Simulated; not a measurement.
# C3H7I: levels of theory

Aim: for C3H7I, compare levels of theory; the runs are relaxing the atoms, harmonic vibrations and single point.

Computed with an electronic-structure code (DFT B3LYP+D3(BJ), Gaussian basis def2-TZVP, and further levels as typed in the inputs, unless a step's input says otherwise).

## 1. The system as given

Bond lengths: C1–C2 1.523 Å, C2–C3 1.528 Å, C3–I4 2.138 Å, C1–H5 1.095 Å, C1–H6 1.095 Å, C1–H7 1.094 Å, C2–H8 1.096 Å, C2–H9 1.097 Å, C3–H10 1.096 Å, C3–H11 1.096 Å. Angles (14 of 18 angles, heavy atoms first): C1–C2–C3 113.4°, C2–C3–I4 112.4°, C1–C2–H8 109.7°, C1–C2–H9 107.7°, C3–C2–H8 111.0°, C3–C2–H9 108.1°, C2–C1–H5 111.0°, C2–C1–H6 110.0°, C2–C1–H7 111.9°, C2–C3–H10 110.4°, C2–C3–H11 108.7°, I4–C3–H10 110.1°, I4–C3–H11 108.1°, H8–C2–H9 106.6°.

As a file:

```xyz
11

C    -1.2162    0.4812    0.0439
C    -0.1306   -0.4980   -0.3834
C     1.2024   -0.2779    0.3313
I     2.2584    1.4238   -0.4168
H    -1.3697    0.4480    1.1273
H    -2.1645    0.2220   -0.4381
H    -0.9715    1.5090   -0.2381
H    -0.0045   -0.4571   -1.4716
H    -0.4821   -1.5098   -0.1461
H     1.0457   -0.1792    1.4111
H     1.8325   -1.1620    0.1805
```

## 2. Relaxing the atoms: C3H7I

Input file input.yaml:

```yaml
relax:
  f_tol: 0.001
  max_steps: 200
crystal:
  periodic: [false, false, false]
  atoms:
    - { symbol: C, position_ang: [-1.2162, 0.48118, 0.04391] }
    - { symbol: C, position_ang: [-0.13061, -0.49803, -0.38342] }
    - { symbol: C, position_ang: [1.20238, -0.27787, 0.33129] }
    - { symbol: I, position_ang: [2.25842, 1.42376, -0.41682] }
    - { symbol: H, position_ang: [-1.36967, 0.448, 1.12733] }
    - { symbol: H, position_ang: [-2.16446, 0.222, -0.43814] }
    - { symbol: H, position_ang: [-0.97149, 1.50904, -0.23808] }
    - { symbol: H, position_ang: [-0.00452, -0.45707, -1.47159] }
    - { symbol: H, position_ang: [-0.48206, -1.50983, -0.1461] }
    - { symbol: H, position_ang: [1.04574, -0.17919, 1.41114] }
    - { symbol: H, position_ang: [1.83246, -1.16199, 0.18048] }
basis:
  gaussian: { orbitals: def2-TZVP }
hamiltonian:
  xc: { name: B3LYP }
  dispersion: d3bj
```

Command:

```console
dft run input.yaml --threads 4 --pin off --max-ram 16384MiB --backend cpu --events-out ev --progress --plain --runs-dir out
```

The program printed, cut to the lines that bear on the results:

```text
Warning: RAYON_NUM_THREADS=4 ignored (pool sized by the plan → 4); use --threads N
[...]
Functional definition: B3LYP
[...]
1259 factors; their error is unknown
[...]
mean field -11330.52781042 eV, -416.3892169254 hartree, gradient 1.7e-5 eV, S^2 0.000000; 0 other end points of the search recorded, 0 dependent functions left out
[...]
reference -11330.52807637 eV, -416.3892266989 hartree; 25, 25 occupied and 160, 160 virtual orbitals, 1259 factors
relax step   1: F+E_penalty+E_count = -11330.95745821 eV  Δ(F+E_penalty+E_count) = +0.000e0 eV  max|allowed force component| = 1.196e0 eV/Å  Δτ_max = 0.0000 Å  (30 SCF iters, accepted)
[...]
relax step   3: F+E_penalty+E_count = -11331.01257089 eV  Δ(F+E_penalty+E_count) = -1.064e-2 eV  max|allowed force component| = 1.436e-1 eV/Å  Δτ_max = 0.0438 Å  (31 SCF iters, accepted)
[...]
relax step   5: F+E_penalty+E_count = -11331.01811407 eV  Δ(F+E_penalty+E_count) = -1.473e-3 eV  max|allowed force component| = 3.264e-2 eV/Å  Δτ_max = 0.0287 Å  (31 SCF iters, accepted)
[...]
relax step   7: F+E_penalty+E_count = -11331.01858598 eV  Δ(F+E_penalty+E_count) = -4.719e-4 eV  max|allowed force component| = 3.950e-3 eV/Å  Δτ_max = 0.0229 Å  (31 SCF iters, accepted)
[...]
relax step   9: F+E_penalty+E_count = -11331.01863671 eV  Δ(F+E_penalty+E_count) = -2.338e-6 eV  max|allowed force component| = 1.848e-3 eV/Å  Δτ_max = 0.0015 Å  (32 SCF iters, accepted)
[...]
relax step  11: F+E_penalty+E_count = -11331.01863746 eV  Δ(F+E_penalty+E_count) = -1.599e-7 eV  max|allowed force component| = 6.724e-5 eV/Å  Δτ_max = 0.0002 Å  (32 SCF iters, accepted)
1259 factors; their error is unknown
[...]
mean field -11330.58802435 eV, -416.3914297463 hartree, gradient 2.2e-5 eV, S^2 0.000000; 1 other end points of the search recorded, 0 dependent functions left out
[...]
reference -11330.58828877 eV, -416.3914394636 hartree; 25, 25 occupied and 160, 160 virtual orbitals, 1259 factors
Total energy: -11331.01890188 eV, -416.4072642037 hartree
Atom 0 at    -1.217542     0.498952     0.023099 Å, force     0.000024    -0.000012    -0.000067 eV/Å
Atom 1 at    -0.157893    -0.527091    -0.359600 Å, force     0.000036     0.000063    -0.000047 eV/Å
Atom 2 at     1.183443    -0.329768     0.316992 Å, force     0.000005     0.000039     0.000053 eV/Å
Atom 3 at     2.195556     1.504118    -0.295985 Å, force    -0.000033    -0.000054     0.000017 eV/Å
Atom 4 at    -1.373780     0.515779     1.104273 Å, force    -0.000004     0.000032     0.000035 eV/Å
Atom 5 at    -2.171916     0.265314    -0.450475 Å, force    -0.000014    -0.000011     0.000002 eV/Å
Atom 6 at    -0.922972     1.501955    -0.287582 Å, force     0.000010    -0.000001     0.000038 eV/Å
Atom 7 at    -0.022098    -0.546025    -1.443227 Å, force    -0.000054    -0.000053    -0.000007 eV/Å
Atom 8 at    -0.502322    -1.528902    -0.073906 Å, force     0.000005    -0.000019    -0.000017 eV/Å
Atom 9 at     1.096639    -0.241275     1.396812 Å, force     0.000007    -0.000000     0.000017 eV/Å
Atom 10 at     1.892875    -1.113057     0.069597 Å, force     0.000019     0.000015    -0.000023 eV/Å
Dipole moment:    -0.256426    -0.349236     0.085717 e Å
```

It took 34 s on 4 threads of Intel Xeon Platinum 8488C (Sapphire Rapids), shared host; peak memory 0.48 GiB.

The steps of the relaxation:

| step | E - E(step 1) (eV) | largest force component (eV/Å) |
| --- | --- | --- |
| 1 | 0.0000 | 1.1958 |
| 2 | -0.0445 | 0.3702 |
| 3 | -0.0551 | 0.1436 |
| 4 | -0.0592 | 0.0770 |
| 5 | -0.0607 | 0.0326 |
| 6 | -0.0597 | 0.1228 |
| 7 | -0.0611 | 0.0040 |
| 8 | -0.0612 | 0.0028 |
| 9 | -0.0612 | 0.0018 |
| 10 | -0.0612 | 0.0015 |
| 11 | -0.0612 | 0.0001 |

Step 1 is the start. Step 6 was tried and not accepted.

Before: Bond lengths: C1–C2 1.523 Å, C2–C3 1.528 Å, C3–I4 2.138 Å, C1–H5 1.095 Å, C1–H6 1.095 Å, C1–H7 1.094 Å, C2–H8 1.096 Å, C2–H9 1.097 Å, C3–H10 1.096 Å, C3–H11 1.096 Å. Angles (14 of 18 angles, heavy atoms first): C1–C2–C3 113.4°, C2–C3–I4 112.4°, C1–C2–H8 109.7°, C1–C2–H9 107.7°, C3–C2–H8 111.0°, C3–C2–H9 108.1°, C2–C1–H5 111.0°, C2–C1–H6 110.0°, C2–C1–H7 111.9°, C2–C3–H10 110.4°, C2–C3–H11 108.7°, I4–C3–H10 110.1°, I4–C3–H11 108.1°, H8–C2–H9 106.6°.

After: Bond lengths: C1–C2 1.524 Å, C2–C3 1.515 Å, C3–I4 2.182 Å, C1–H5 1.093 Å, C1–H6 1.091 Å, C1–H7 1.091 Å, C2–H8 1.092 Å, C2–H9 1.097 Å, C3–H10 1.087 Å, C3–H11 1.085 Å. Angles (14 of 18 angles, heavy atoms first): C1–C2–C3 114.6°, C2–C3–I4 113.2°, C1–C2–H8 110.3°, C1–C2–H9 109.3°, C3–C2–H8 109.6°, C3–C2–H9 106.3°, C2–C1–H5 111.0°, C2–C1–H6 110.8°, C2–C1–H7 111.1°, C2–C3–H10 112.6°, C2–C3–H11 112.5°, I4–C3–H10 104.3°, I4–C3–H11 103.8°, H8–C2–H9 106.4°.

## 3. Harmonic vibrations

It takes the final geometry of step 2.

Input file input.yaml:

```yaml
crystal:
  periodic: [false, false, false]
  atoms:
    - { symbol: C, position_ang: [-1.21754213, 0.4989519, 0.02309924] }
    - { symbol: C, position_ang: [-0.15789301, -0.52709121, -0.35959981] }
    - { symbol: C, position_ang: [1.18344288, -0.32976815, 0.31699246] }
    - { symbol: I, position_ang: [2.19555588, 1.50411808, -0.29598473] }
    - { symbol: H, position_ang: [-1.37377987, 0.51577906, 1.10427275] }
    - { symbol: H, position_ang: [-2.17191583, 0.26531435, -0.45047483] }
    - { symbol: H, position_ang: [-0.92297229, 1.50195531, -0.28758212] }
    - { symbol: H, position_ang: [-0.02209806, -0.5460249, -1.44322689] }
    - { symbol: H, position_ang: [-0.50232167, -1.52890201, -0.07390589] }
    - { symbol: H, position_ang: [1.09663863, -0.24127529, 1.3968125] }
    - { symbol: H, position_ang: [1.89287548, -1.11305714, 0.06959731] }
basis:
  gaussian: { orbitals: def2-TZVP }
hamiltonian:
  xc: { name: B3LYP }
  dispersion: d3bj
phonons: {}
```

Command:

```console
dft run input.yaml --threads 4 --pin off --max-ram 16384MiB --backend cpu --events-out ev --progress --plain --runs-dir out
```

The program printed, cut to the lines that bear on the results:

```text
Warning: RAYON_NUM_THREADS=4 ignored (pool sized by the plan → 4); use --threads N
[...]
[... 1 set-up line as earlier in the session ...]
[...]
1259 factors; their error is unknown
[...]
mean field -11330.58802460 eV, -416.3914297558 hartree, gradient 1.4e-5 eV, S^2 0.000000; 0 other end points of the search recorded, 0 dependent functions left out
[...]
reference -11330.58828876 eV, -416.3914394633 hartree; 25, 25 occupied and 160, 160 virtual orbitals, 1259 factors
[...]
1259 factors; their error is unknown
mean field -11330.58779265 eV, -416.3914212317 hartree, gradient 1.3e-6 eV, S^2 0.000000; 0 other end points of the search recorded, 0 dependent functions left out
[...]
reference -11330.58805687 eV, -416.3914309417 hartree; 25, 25 occupied and 160, 160 virtual orbitals, 1259 factors
[...]
1259 factors; their error is unknown
[...]
reference -11330.58816975 eV, -416.3914350898 hartree; 25, 25 occupied and 160, 160 virtual orbitals, 1259 factors
[...]
1259 factors; their error is unknown
mean field -11330.58791113 eV, -416.3914255856 hartree, gradient 1.3e-6 eV, S^2 0.000000; 0 other end points of the search recorded, 0 dependent functions left out
[...]
reference -11330.58817522 eV, -416.3914352907 hartree; 25, 25 occupied and 160, 160 virtual orbitals, 1259 factors
[...]
1259 factors; their error is unknown
mean field -11330.58797495 eV, -416.3914279311 hartree, gradient 1.3e-6 eV, S^2 0.000000; 0 other end points of the search recorded, 0 dependent functions left out
[...]
reference -11330.58823917 eV, -416.3914376410 hartree; 25, 25 occupied and 160, 160 virtual orbitals, 1259 factors
[...]
1259 factors; their error is unknown
mean field -11330.58800927 eV, -416.3914291924 hartree, gradient 1.3e-6 eV, S^2 0.000000; 0 other end points of the search recorded, 0 dependent functions left out
[...]
reference -11330.58827342 eV, -416.3914388995 hartree; 25, 25 occupied and 160, 160 virtual orbitals, 1259 factors
```

## 4. The log goes on

Output, continued, cut to the lines that bear on the results:

```text
[...]
1259 factors; their error is unknown
[...]
mean field -11330.58800157 eV, -416.3914289092 hartree, gradient 1.3e-6 eV, S^2 0.000000; 0 other end points of the search recorded, 0 dependent functions left out
[...]
reference -11330.58826573 eV, -416.3914386170 hartree; 25, 25 occupied and 160, 160 virtual orbitals, 1259 factors
[...]
1259 factors; their error is unknown
mean field -11330.58799048 eV, -416.3914285019 hartree, gradient 1.3e-6 eV, S^2 0.000000; 0 other end points of the search recorded, 0 dependent functions left out
[...]
reference -11330.58825461 eV, -416.3914382084 hartree; 25, 25 occupied and 160, 160 virtual orbitals, 1259 factors
[...]
1259 factors; their error is unknown
mean field -11330.58799643 eV, -416.3914287206 hartree, gradient 1.3e-6 eV, S^2 0.000000; 0 other end points of the search recorded, 0 dependent functions left out
[...]
Atom 4 at    -1.373780     0.515779     1.104273 Å, force    -0.000006     0.000078     0.000052 eV/Å
Atom 5 at    -2.171916     0.265314    -0.450475 Å, force    -0.000012    -0.000011     0.000004 eV/Å
Atom 6 at    -0.922972     1.501955    -0.287582 Å, force     0.000020    -0.000026    -0.000002 eV/Å
Atom 7 at    -0.022098    -0.546025    -1.443227 Å, force    -0.000043    -0.000072    -0.000021 eV/Å
Atom 8 at    -0.502322    -1.528902    -0.073906 Å, force    -0.000012    -0.000003     0.000000 eV/Å
Atom 9 at     1.096639    -0.241275     1.396813 Å, force    -0.000012    -0.000040     0.000020 eV/Å
Atom 10 at     1.892875    -1.113057     0.069597 Å, force     0.000013     0.000017    -0.000044 eV/Å
Dipole moment:    -0.256427    -0.349236     0.085717 e Å
Vibrations: 121.56 192.63 269.13 388.48 505.48 772.49 828.10 890.44 1026.15 1047.89 1089.35 1218.40 1228.12 1308.95 1380.06 1418.24 1474.41 1478.24 1499.36 1505.74 3000.06 3034.46 3058.58 3095.30 3099.75 3107.38 3160.67 cm⁻¹, zero-point energy 2.554040 eV
```

It took 2.1 min on 4 threads of Intel Xeon Platinum 8488C (Sapphire Rapids), shared host; peak memory 0.48 GiB.

Harmonic frequencies from the force constants, with rigid motions projected out (i: imaginary):

```csv
mode,cm⁻¹
1,122
2,193
3,269
4,389
5,506
6,773
7,828
8,891
9,1026
10,1048
11,1090
12,1219
13,1228
14,1309
15,1380
16,1418
17,1475
18,1478
19,1500
20,1506
21,3000
22,3035
23,3059
24,3096
25,3100
26,3108
27,3161
```

## 5. Single point: Hartree-Fock, Gaussian basis def2-TZVP

It takes the final geometry of step 2.

input.yaml, as its differences from that of step 3:

```diff
@@ -17,4 +17,2 @@
 hamiltonian:
-  xc: { name: B3LYP }
-  dispersion: d3bj
-phonons: {}
+  xc: hf
```

Command:

```console
dft run input.yaml --threads 4 --pin off --max-ram 16384MiB --backend cpu --events-out ev --progress --plain --runs-dir out
```

The program printed:

```text
Warning: RAYON_NUM_THREADS=4 ignored (pool sized by the plan → 4); use --threads N
Engine: dft, x86_64-unknown-linux-gnu
Functional definition: HF
  exchange = exact_x
  correlation = 0
1487 factors; their error is unknown
mean field evaluation 1: about -11272.3045 eV, gradient 3.0e1 eV
mean field evaluation 2: about -11274.4615 eV, gradient 1.2e1 eV
mean field evaluation 4: about -11274.8757 eV, gradient 1.3e0 eV
mean field evaluation 8: about -11275.9849 eV, gradient 2.9e0 eV
mean field evaluation 16: about -11273.4257 eV, gradient 3.0e1 eV
mean field -11275.98975622 eV, -414.3849804006 hartree, gradient 1.9e-5 eV, S^2 0.000000; 0 other end points of the search recorded, 0 dependent functions left out
reference -11275.98975622 eV, -414.3849804006 hartree; 25, 25 occupied and 160, 160 virtual orbitals, 1487 factors
Total energy: -11275.98975622 eV, -414.3849804006 hartree
```

Run time: 0.96 s. Hardware: 4 threads of Intel Xeon Platinum 8488C (Sapphire Rapids), shared host; peak memory 0.47 GiB.

## 6. Single point: LDA, Gaussian basis def2-TZVP

It takes the final geometry of step 2.

input.yaml, as its differences from that of step 5:

```diff
@@ -17,2 +17,2 @@
 hamiltonian:
-  xc: hf
+  xc: lda
```

Command:

```console
dft run input.yaml --threads 4 --pin off --max-ram 16384MiB --backend cpu --events-out ev --progress --plain --runs-dir out
```

The program printed:

```text
Warning: RAYON_NUM_THREADS=4 ignored (pool sized by the plan → 4); use --threads N
[... 1 set-up line as earlier in the session ...]
Functional definition: SPW92
  exchange = slater_x
  correlation = pw_c
1215 factors; their error is unknown
mean field evaluation 1: about -11267.0497 eV, gradient 8.7e1 eV
mean field evaluation 2: about -11212.9776 eV, gradient 1.6e2 eV
mean field evaluation 4: about -11285.0918 eV, gradient 1.5e1 eV
mean field evaluation 8: about -11285.5063 eV, gradient 2.8e-1 eV
mean field evaluation 16: about -11285.4650 eV, gradient 8.4e-4 eV
mean field -11285.46495956 eV, -414.7331877009 hartree, gradient 7.4e-5 eV, S^2 0.000000; 0 other end points of the search recorded, 0 dependent functions left out
reference -11285.46499690 eV, -414.7331890732 hartree; 25, 25 occupied and 160, 160 virtual orbitals, 1215 factors
Total energy: -11285.46499690 eV, -414.7331890732 hartree
```

Run time: 0.64 s. Hardware: 4 threads of Intel Xeon Platinum 8488C (Sapphire Rapids), shared host; peak memory 0.23 GiB.

## 7. Single point: PBE, Gaussian basis def2-TZVP

It takes the final geometry of step 2.

input.yaml, as its differences from that of step 6:

```diff
@@ -17,2 +17,2 @@
 hamiltonian:
-  xc: lda
+  xc: pbe
```

Command:

```console
dft run input.yaml --threads 4 --pin off --max-ram 16384MiB --backend cpu --events-out ev --progress --plain --runs-dir out
```

The program printed:

```text
Warning: RAYON_NUM_THREADS=4 ignored (pool sized by the plan → 4); use --threads N
[... 1 set-up line as earlier in the session ...]
Functional definition: PBE
  parameter kappa = 0.804
  parameter beta = 0.06672455060314922
  exchange = pbe_x(kappa = kappa, mu = beta*pi^2/3)
  correlation = pbe_c(beta = beta)
1215 factors; their error is unknown
mean field evaluation 1: about -11305.8350 eV, gradient 8.3e1 eV
mean field evaluation 2: about -11257.9060 eV, gradient 1.5e2 eV
mean field evaluation 4: about -11322.4432 eV, gradient 1.4e1 eV
mean field evaluation 8: about -11322.7848 eV, gradient 2.5e-1 eV
mean field evaluation 16: about -11322.7415 eV, gradient 8.8e-5 eV
mean field -11322.74154722 eV, -416.1030770305 hartree, gradient 5.6e-5 eV, S^2 0.000000; 0 other end points of the search recorded, 0 dependent functions left out
reference -11322.74158762 eV, -416.1030785151 hartree; 25, 25 occupied and 160, 160 virtual orbitals, 1215 factors
Total energy: -11322.74158762 eV, -416.1030785151 hartree
```

Run time: 0.99 s. Hardware: 4 threads of Intel Xeon Platinum 8488C (Sapphire Rapids), shared host; peak memory 0.23 GiB.

## 8. Single point: r2SCAN, Gaussian basis def2-TZVP

It takes the final geometry of step 2.

input.yaml, as its differences from that of step 7:

```diff
@@ -17,2 +17,2 @@
 hamiltonian:
-  xc: pbe
+  xc: r2scan
```

Command:

```console
dft run input.yaml --threads 4 --pin off --max-ram 16384MiB --backend cpu --events-out ev --progress --plain --runs-dir out
```

The program printed:

```text
Warning: RAYON_NUM_THREADS=4 ignored (pool sized by the plan → 4); use --threads N
[... 1 set-up line as earlier in the session ...]
Functional definition: r2SCAN
  parameter k0 = 0.174
  parameter k1 = 0.065
  parameter a1 = 4.9479
  exchange = r2scan_x(k0 = k0, k1 = k1, a1 = a1)
  correlation = r2scan_c
1215 factors; their error is unknown
mean field evaluation 1: about -11315.2727 eV, gradient 7.4e1 eV
mean field evaluation 2: about -11290.9850 eV, gradient 1.2e2 eV
mean field evaluation 4: about -11328.7114 eV, gradient 9.4e0 eV
mean field evaluation 8: about -11328.8724 eV, gradient 2.0e-1 eV
mean field evaluation 16: about -11328.8278 eV, gradient 9.8e-4 eV
mean field -11328.82776999 eV, -416.3267415917 hartree, gradient 2.3e-5 eV, S^2 0.000000; 0 other end points of the search recorded, 0 dependent functions left out
reference -11328.82778143 eV, -416.3267420123 hartree; 25, 25 occupied and 160, 160 virtual orbitals, 1215 factors
Total energy: -11328.82778143 eV, -416.3267420123 hartree
```

Run time: 1.7 s. Hardware: 4 threads of Intel Xeon Platinum 8488C (Sapphire Rapids), shared host; peak memory 0.25 GiB.

## 9. Single point: B3LYP, Gaussian basis def2-TZVP

It takes the final geometry of step 2.

input.yaml, as its differences from that of step 8:

```diff
@@ -17,2 +17,2 @@
 hamiltonian:
-  xc: r2scan
+  xc: { name: B3LYP }
```

Command:

```console
dft run input.yaml --threads 4 --pin off --max-ram 16384MiB --backend cpu --events-out ev --progress --plain --runs-dir out
```

The program printed:

```text
Warning: RAYON_NUM_THREADS=4 ignored (pool sized by the plan → 4); use --threads N
[... 2 set-up lines as earlier in the session ...]
  parameter a0 = 0.2
  parameter ax = 0.72
  parameter ac = 0.81
  exchange = (1 - a0 - ax)*slater_x + ax*b88_x + a0*exact_x
  correlation = (1 - ac)*vwn_rpa_c + ac*lyp_c
1259 factors; their error is unknown
mean field evaluation 1: about -11318.7382 eV, gradient 7.0e1 eV
mean field evaluation 2: about -11302.6063 eV, gradient 1.0e2 eV
mean field evaluation 4: about -11330.3037 eV, gradient 7.3e0 eV
mean field evaluation 8: about -11330.5874 eV, gradient 7.8e-1 eV
mean field evaluation 16: about -11330.5880 eV, gradient 3.6e-5 eV
mean field -11330.58802927 eV, -416.3914299273 hartree, gradient 3.6e-5 eV, S^2 0.000000; 0 other end points of the search recorded, 0 dependent functions left out
reference -11330.58829342 eV, -416.3914396347 hartree; 25, 25 occupied and 160, 160 virtual orbitals, 1259 factors
Total energy: -11330.58829342 eV, -416.3914396347 hartree
```

Wall time 1.2 s (4 threads of Intel Xeon Platinum 8488C (Sapphire Rapids), shared host); peak memory 0.34 GiB.

## 10. Single point: B3LYP+D3(BJ), Gaussian basis def2-TZVP

It takes the final geometry of step 2.

input.yaml, as its differences from that of step 9:

```diff
@@ -18 +18,2 @@
   xc: { name: B3LYP }
+  dispersion: d3bj
```

Command:

```console
dft run input.yaml --threads 4 --pin off --max-ram 16384MiB --backend cpu --events-out ev --progress --plain --runs-dir out
```

The program printed, cut to the lines that bear on the results:

```text
Warning: RAYON_NUM_THREADS=4 ignored (pool sized by the plan → 4); use --threads N
[... 7 set-up lines as earlier in the session ...]
1259 factors; their error is unknown
mean field evaluation 1: about -11318.7382 eV, gradient 7.0e1 eV
mean field evaluation 2: about -11302.6063 eV, gradient 1.0e2 eV
mean field evaluation 4: about -11330.3037 eV, gradient 7.3e0 eV
mean field evaluation 8: about -11330.5874 eV, gradient 7.8e-1 eV
mean field evaluation 16: about -11330.5880 eV, gradient 3.6e-5 eV
mean field -11330.58802927 eV, -416.3914299273 hartree, gradient 3.6e-5 eV, S^2 0.000000; 0 other end points of the search recorded, 0 dependent functions left out
reference -11330.58829342 eV, -416.3914396347 hartree; 25, 25 occupied and 160, 160 virtual orbitals, 1259 factors
Total energy: -11331.01890654 eV, -416.4072643747 hartree
```

Wall time 1.2 s (4 threads of Intel Xeon Platinum 8488C (Sapphire Rapids), shared host); peak memory 0.34 GiB.

## 11. Single point: PBE0, Gaussian basis def2-TZVP

It takes the final geometry of step 2.

input.yaml, as its differences from that of step 10:

```diff
@@ -17,3 +17,2 @@
 hamiltonian:
-  xc: { name: B3LYP }
-  dispersion: d3bj
+  xc: pbe0
```

Command:

```console
dft run input.yaml --threads 4 --pin off --max-ram 16384MiB --backend cpu --events-out ev --progress --plain --runs-dir out
```

The program printed:

```text
Warning: RAYON_NUM_THREADS=4 ignored (pool sized by the plan → 4); use --threads N
[... 1 set-up line as earlier in the session ...]
Functional definition: PBE0
  parameter a = 0.25
[... 2 set-up lines as earlier in the session ...]
  exchange = (1 - a)*pbe_x(kappa = kappa, mu = beta*pi^2/3) + a*exact_x
[... 1 set-up line as earlier in the session ...]
1266 factors; their error is unknown
mean field evaluation 1: about -11314.4959 eV, gradient 6.2e1 eV
mean field evaluation 2: about -11305.2524 eV, gradient 8.5e1 eV
mean field evaluation 4: about -11323.7912 eV, gradient 5.1e0 eV
mean field evaluation 8: about -11323.8371 eV, gradient 5.1e-2 eV
mean field evaluation 16: about -11324.0898 eV, gradient 3.6e-4 eV
mean field -11324.08984904 eV, -416.1526262085 hartree, gradient 5.2e-5 eV, S^2 0.000000; 0 other end points of the search recorded, 0 dependent functions left out
reference -11324.08987865 eV, -416.1526272964 hartree; 25, 25 occupied and 160, 160 virtual orbitals, 1266 factors
Total energy: -11324.08987865 eV, -416.1526272964 hartree
```

Wall time 1.2 s (4 threads of Intel Xeon Platinum 8488C (Sapphire Rapids), shared host); peak memory 0.33 GiB.

(Part 1 of 2 ends here.)
